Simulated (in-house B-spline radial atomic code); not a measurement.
**Db⁷²⁺: excited configurations**

Wanted: excitation energies of Db⁷²⁺ as differences of total energies (ΔSCF).

Program: in-house B-spline radial atomic code version 1. Level of theory: Dirac-Hartree-Fock, average of configuration, Fermi nucleus, basis-set limit. These are calculated values, not measurements, unless marked.

### Step 1. The system

* element: dubnium (Z = 105)
* charge: +72
* electrons: 33
* configuration: [Ar] 3d10 4s2 4p3
* Hamiltonian: Dirac-Coulomb
* nucleus: Fermi, rms radius 5.960 fm

Outer shells as boxes (Hund's rule):

[Ar] 3d10 4s2 4p3
```
[Ar] core
3d [↑↓][↑↓][↑↓][↑↓][↑↓]
4s [↑↓]
4p [↑ ][↑ ][↑ ]
```

The boxes draw the filling by Hund's rule, which heavy ions in jj coupling don't follow; these runs average over all states of the configuration.

Settings of the run:

```ini
Z = 105
electrons = 33.0
configuration = [Ar] 3d10 4s2 4p3
hamiltonian = dirac
method = hf
spin_polarised = False
nucleus = fermi
rms_radius = 5.959947587995139
mass_number = 268
atomic_mass = 268.125669
speed_of_light = 137.035999084
```

From the earlier run of the reference: total energy -34819.754727 hartree. Levels, eight at most:

```csv
orbital,occupation,energy (eV),<r> (bohr)
3s1/2,2,-13169.8,0.1175
3p1/2,2,-12726.3,0.1093
3p3/2,4,-10827.4,0.1293
3d3/2,4,-10178.7,0.1106
3d5/2,6,-9825.94,0.1162
4s1/2,2,-6401.07,0.2347
4p1/2,1,-6205.59,0.2290
4p3/2,2,-5545.97,0.2573
```

### Step 2. Run with [Ne] 3s2 3p5 3d10 4s2 4p3 6f1

Changes to the settings of step 1:

```diff
@@ -2,3 +2,3 @@
 electrons = 33.0
-configuration = [Ar] 3d10 4s2 4p3
+configuration = [Ne] 3s2 3p5 3d10 4s2 4p3 6f1
 hamiltonian = dirac
```

Results of the run (chosen fields of its result record, rounded):

```text
status: converged
iterations: 8
energy [hartree]: {"total": -34476.1365847, "kinetic": 47528.8827396, "nuclear": -86581.2358289, "coulomb": 4959.69754542, "exact_exchange": -383.481040722}
breit [hartree]: {"gaunt": 63.058, "retardation": -6.19049, "frequency_dependence": -1.809764}
qed [hartree]: {"self_energy": 61.80221, "uehling": -19.44165, "wichmann_kroll": 1.176249}
recoil [hartree]: 0.04041103
total_with_corrections [hartree]: -34377.501619
orbitals [hartree, bohr; first row names the columns]:
  - ["name", "occ", "eps", "<r>"]
  - ["1s1/2", 2.0, -6144.7799, 0.011057]
  - ["2s1/2", 2.0, -1366.8144, 0.045348]
  - ["2p1/2", 2.0, -1330.7179, 0.035911]
  - ["2p3/2", 4.0, -1050.7788, 0.047978]
  - ["3s1/2", 2.0, -488.28262, 0.11719]
  - ["3p1/2", 1.6667, -472.62279, 0.10895]
  - ["3p3/2", 3.3333, -402.45315, 0.12876]
  - ["3d3/2", 4.0, -378.86877, 0.1101]
  - ["3d5/2", 6.0, -365.80668, 0.1157]
  - ["4s1/2", 2.0, -237.84939, 0.23349]
  - ["4p1/2", 1.0, -230.73252, 0.22771]
  - ["4p3/2", 2.0, -206.14724, 0.25582]
  - ["6f5/2", 0.42857, -77.615247, 0.6217]
  - ["6f7/2", 0.57143, -77.167295, 0.62612]
sum_r [bohr^k]: {"-1": 825.0476, "1": 4.18689, "2": 1.06257}
energy_minus_base [hartree]: 343.618142
energy_minus_base_with_corrections [hartree]: 342.571862
```

Wall time 0.99 s (1 thread, shared host).

energy_minus_base is the energy less that of the reference run.

### Step 3. Configuration [Ar] 3d10 4s1 4p3 8s1

Changes to the settings of step 2:

```diff
@@ -2,3 +2,3 @@
 electrons = 33.0
-configuration = [Ne] 3s2 3p5 3d10 4s2 4p3 6f1
+configuration = [Ar] 3d10 4s1 4p3 8s1
 hamiltonian = dirac
```

From the record:

```text
status: converged
iterations: 11
energy [hartree]: {"total": -34633.5362599, "kinetic": 47701.5150257, "nuclear": -86964.9890646, "coulomb": 5021.99017211, "exact_exchange": -392.052393161}
breit [hartree]: {"gaunt": 63.84306, "retardation": -6.290787, "frequency_dependence": -1.864695}
qed [hartree]: {"self_energy": 61.64676, "uehling": -19.35886, "wichmann_kroll": 1.172251}
recoil [hartree]: 0.0401036
total_with_corrections [hartree]: -34534.3484291
orbitals [hartree, bohr; first row names the columns]:
  - ["name", "occ", "eps", "<r>"]
  - ["1s1/2", 2.0, -6140.7052, 0.011059]
  - ["2s1/2", 2.0, -1363.843, 0.045373]
  - ["2p1/2", 2.0, -1327.687, 0.035905]
  - ["2p3/2", 4.0, -1048.032, 0.047968]
  - ["3s1/2", 2.0, -487.20732, 0.1175]
  - ["3p1/2", 2.0, -471.08572, 0.10926]
  - ["3p3/2", 4.0, -401.16146, 0.12918]
  - ["3d3/2", 4.0, -377.4686, 0.11043]
  - ["3d5/2", 6.0, -364.46571, 0.11608]
  - ["4s1/2", 1.0, -237.61129, 0.23445]
  - ["4p1/2", 1.0, -230.34139, 0.22828]
  - ["4p3/2", 2.0, -205.92534, 0.25653]
  - ["8s1/2", 1.0, -49.295912, 1.1168]
sum_r [bohr^k]: {"-1": 828.7, "1": 4.577517, "2": 1.971275}
energy_minus_base [hartree]: 186.218467
energy_minus_base_with_corrections [hartree]: 185.725052
```

It took 1.8 s on 1 thread, shared host.

### Step 4. [Ar] 3d10 4s2 4p2 5p1

Changes to the settings of step 3:

```diff
@@ -2,3 +2,3 @@
 electrons = 33.0
-configuration = [Ar] 3d10 4s1 4p3 8s1
+configuration = [Ar] 3d10 4s2 4p2 5p1
 hamiltonian = dirac
```

From the record:

```text
status: converged
iterations: 8
energy [hartree]: {"total": -34736.0890566, "kinetic": 47868.1256277, "nuclear": -87294.5164124, "coulomb": 5085.89439551, "exact_exchange": -395.592667357}
breit [hartree]: {"gaunt": 63.95732, "retardation": -6.302698, "frequency_dependence": -1.84977}
qed [hartree]: {"self_energy": 61.92225, "uehling": -19.45643, "wichmann_kroll": 1.177546}
recoil [hartree]: 0.04034347
total_with_corrections [hartree]: -34636.6004979
orbitals [hartree, bohr; first row names the columns]:
  - ["name", "occ", "eps", "<r>"]
  - ["1s1/2", 2.0, -6138.4235, 0.011059]
  - ["2s1/2", 2.0, -1361.8461, 0.045371]
  - ["2p1/2", 2.0, -1325.5457, 0.035909]
  - ["2p3/2", 4.0, -1045.9565, 0.047973]
  - ["3s1/2", 2.0, -485.46477, 0.11743]
  - ["3p1/2", 2.0, -469.18026, 0.1093]
  - ["3p3/2", 4.0, -399.32366, 0.12926]
  - ["3d3/2", 4.0, -375.582, 0.11048]
  - ["3d5/2", 6.0, -362.59713, 0.11614]
  - ["4s1/2", 2.0, -235.97766, 0.23428]
  - ["4p1/2", 0.66667, -229.05947, 0.2282]
  - ["4p3/2", 1.3333, -204.72574, 0.25638]
  - ["5p1/2", 0.33333, -135.66955, 0.39152]
  - ["5p3/2", 0.66667, -124.47429, 0.42824]
sum_r [bohr^k]: {"-1": 831.841, "1": 3.864358, "2": 0.7667489}
energy_minus_base [hartree]: 83.6656702
energy_minus_base_with_corrections [hartree]: 83.4729829
```

Run time: 0.75 s. Hardware: 1 thread, shared host.

### Step 5. [Ar] 3d10 4s2 4p2 7d1

Changes to the settings of step 4:

```diff
@@ -2,3 +2,3 @@
 electrons = 33.0
-configuration = [Ar] 3d10 4s2 4p2 5p1
+configuration = [Ar] 3d10 4s2 4p2 7d1
 hamiltonian = dirac
```

From the record:

```text
status: converged
iterations: 8
energy [hartree]: {"total": -34666.3686402, "kinetic": 47781.2043168, "nuclear": -87091.8028028, "coulomb": 5039.17226516, "exact_exchange": -394.942419271}
breit [hartree]: {"gaunt": 63.80956, "retardation": -6.280058, "frequency_dependence": -1.841738}
qed [hartree]: {"self_energy": 61.89703, "uehling": -19.45275, "wichmann_kroll": 1.177243}
recoil [hartree]: 0.04031251
total_with_corrections [hartree]: -34567.0190381
orbitals [hartree, bohr; first row names the columns]:
  - ["name", "occ", "eps", "<r>"]
  - ["1s1/2", 2.0, -6140.2585, 0.011058]
  - ["2s1/2", 2.0, -1363.4399, 0.045367]
  - ["2p1/2", 2.0, -1327.1769, 0.035907]
  - ["2p3/2", 4.0, -1047.5297, 0.047969]
  - ["3s1/2", 2.0, -486.85694, 0.11741]
  - ["3p1/2", 2.0, -470.5809, 0.10928]
  - ["3p3/2", 4.0, -400.68653, 0.12922]
  - ["3d3/2", 4.0, -376.99232, 0.11044]
  - ["3d5/2", 6.0, -363.99593, 0.1161]
  - ["4s1/2", 2.0, -237.14039, 0.23414]
  - ["4p1/2", 0.66667, -230.22188, 0.22834]
  - ["4p3/2", 1.3333, -205.84284, 0.25647]
  - ["7d3/2", 0.4, -58.942666, 0.88773]
  - ["7d5/2", 0.6, -58.177804, 0.90005]
sum_r [bohr^k]: {"-1": 829.9103, "1": 4.342744, "2": 1.472697}
energy_minus_base [hartree]: 153.386087
energy_minus_base_with_corrections [hartree]: 153.054443
```

Wall time 0.93 s (1 thread, shared host).

Radial density 4πr²n(r) and radial functions P(r) = rR(r):

```csv
r (bohr),4πr²n,4p3/2,7d5/2
0.00122,60.56,0.0172,0.0001
0.00185,91.30,0.0359,0.0002
0.00280,128.0,0.0734,0.0007
0.00423,161.8,0.1454,0.0020
0.00639,177.9,0.2763,0.0063
0.00966,166.7,0.4925,0.0186
0.0146,149.8,0.7901,0.0519
0.0221,171.2,1.0587,0.1326
0.0334,204.3,0.9806,0.2925
0.0505,170.0,0.1563,0.5068
0.0763,164.3,-1.1541,0.5416
0.115,171.0,-1.2730,0.0053
0.174,69.35,0.8999,-0.6844
0.264,25.42,2.3546,0.1836
0.399,3.116,1.0408,0.5356
0.603,0.9548,0.0919,-0.9791
0.912,1.656,0.0009,1.2653
1.38,0.2452,0.0000,0.5096
2.08,5.389e-05,0.0000,0.0078
3.15,1.845e-09,0.0000,0.0000
```

On the record's full grid the radial density has clear maxima near r = 0.0064, 0.033, 0.094, 0.60, 0.91 bohr.

### Step 6. Configuration [Ar] 3d10 4s1 4p3 4f1

Changes to the settings of step 5:

```diff
@@ -2,3 +2,3 @@
 electrons = 33.0
-configuration = [Ar] 3d10 4s2 4p2 7d1
+configuration = [Ar] 3d10 4s1 4p3 4f1
 hamiltonian = dirac
```

From the record:

```text
status: converged
iterations: 8
energy [hartree]: {"total": -34761.7744027, "kinetic": 47819.6083402, "nuclear": -87319.8818763, "coulomb": 5132.3835419, "exact_exchange": -393.884408409}
breit [hartree]: {"gaunt": 63.89436, "retardation": -6.307648, "frequency_dependence": -1.86398}
qed [hartree]: {"self_energy": 61.60524, "uehling": -19.34596, "wichmann_kroll": 1.171526}
recoil [hartree]: 0.04005983
total_with_corrections [hartree]: -34662.5808095
orbitals [hartree, bohr; first row names the columns]:
  - ["name", "occ", "eps", "<r>"]
  - ["1s1/2", 2.0, -6137.1953, 0.011058]
  - ["2s1/2", 2.0, -1360.2197, 0.045372]
  - ["2p1/2", 2.0, -1324.0938, 0.035904]
  - ["2p3/2", 4.0, -1044.4114, 0.047967]
  - ["3s1/2", 2.0, -483.70357, 0.11757]
  - ["3p1/2", 2.0, -467.56842, 0.10932]
  - ["3p3/2", 4.0, -397.74963, 0.12931]
  - ["3d3/2", 4.0, -373.98181, 0.11055]
  - ["3d5/2", 6.0, -361.00007, 0.11621]
  - ["4s1/2", 1.0, -235.26815, 0.23468]
  - ["4p1/2", 1.0, -227.67595, 0.22905]
  - ["4p3/2", 2.0, -203.47059, 0.25755]
  - ["4f5/2", 0.42857, -178.09709, 0.2224]
  - ["4f7/2", 0.57143, -176.62642, 0.22561]
sum_r [bohr^k]: {"-1": 832.0796, "1": 3.690115, "2": 0.638034}
energy_minus_base [hartree]: 57.9803241
energy_minus_base_with_corrections [hartree]: 57.4926712
```

Run time: 0.95 s. Hardware: 1 thread, shared host.

### Step 7. All configurations in order

| net move | configuration | energy above the reference (eV) | with Breit, QED, recoil (eV) | largest <r> (bohr) |
| --- | --- | --- | --- | --- |
| 4s → 4f | [Ar] 3d10 4s1 4p3 4f1 | 1577.72 | 1564.46 | 0.258 |
| 4p → 5p | [Ar] 3d10 4s2 4p2 5p1 | 2276.66 | 2271.42 | 0.428 |
| 4p → 7d | [Ar] 3d10 4s2 4p2 7d1 | 4173.85 | 4164.82 | 0.900 |
| 4s → 8s | [Ar] 3d10 4s1 4p3 8s1 | 5067.26 | 5053.84 | 1.12 |
| 3p → 6f | [Ne] 3s2 3p5 3d10 4s2 4p3 6f1 | 9350.33 | 9321.86 | 0.626 |

Quantum defects of the promoted electron, δ = n − ζ/√(−2ε) with ζ = 73 and ε its orbital energy in hartree:

| promotion | δ |
| --- | --- |
| 4p → 5p | 0.441 |
| 4p → 7d | 0.250 |
| 4s → 8s | 0.648 |
| 3p → 6f | 0.131 |

At the bottom stands 4s → 4f (1577.72 eV), at the top 3p → 6f (9350.33 eV). 1 of them lies more than 2 % above the ionisation threshold that Koopmans' theorem gives (5545.97 eV), where such states can decay by emitting an electron. Of those tabulated, the defect is largest for 8s (0.65) and least for 6f (0.13); at this charge much of the defect is relativistic. Two partly filled shells share a symmetry and can mix in the average, which may lower the energy, for: 4p → 5p; 4s → 8s; 3p → 6f. These are averages over configurations, without correlation, not spectroscopic levels.
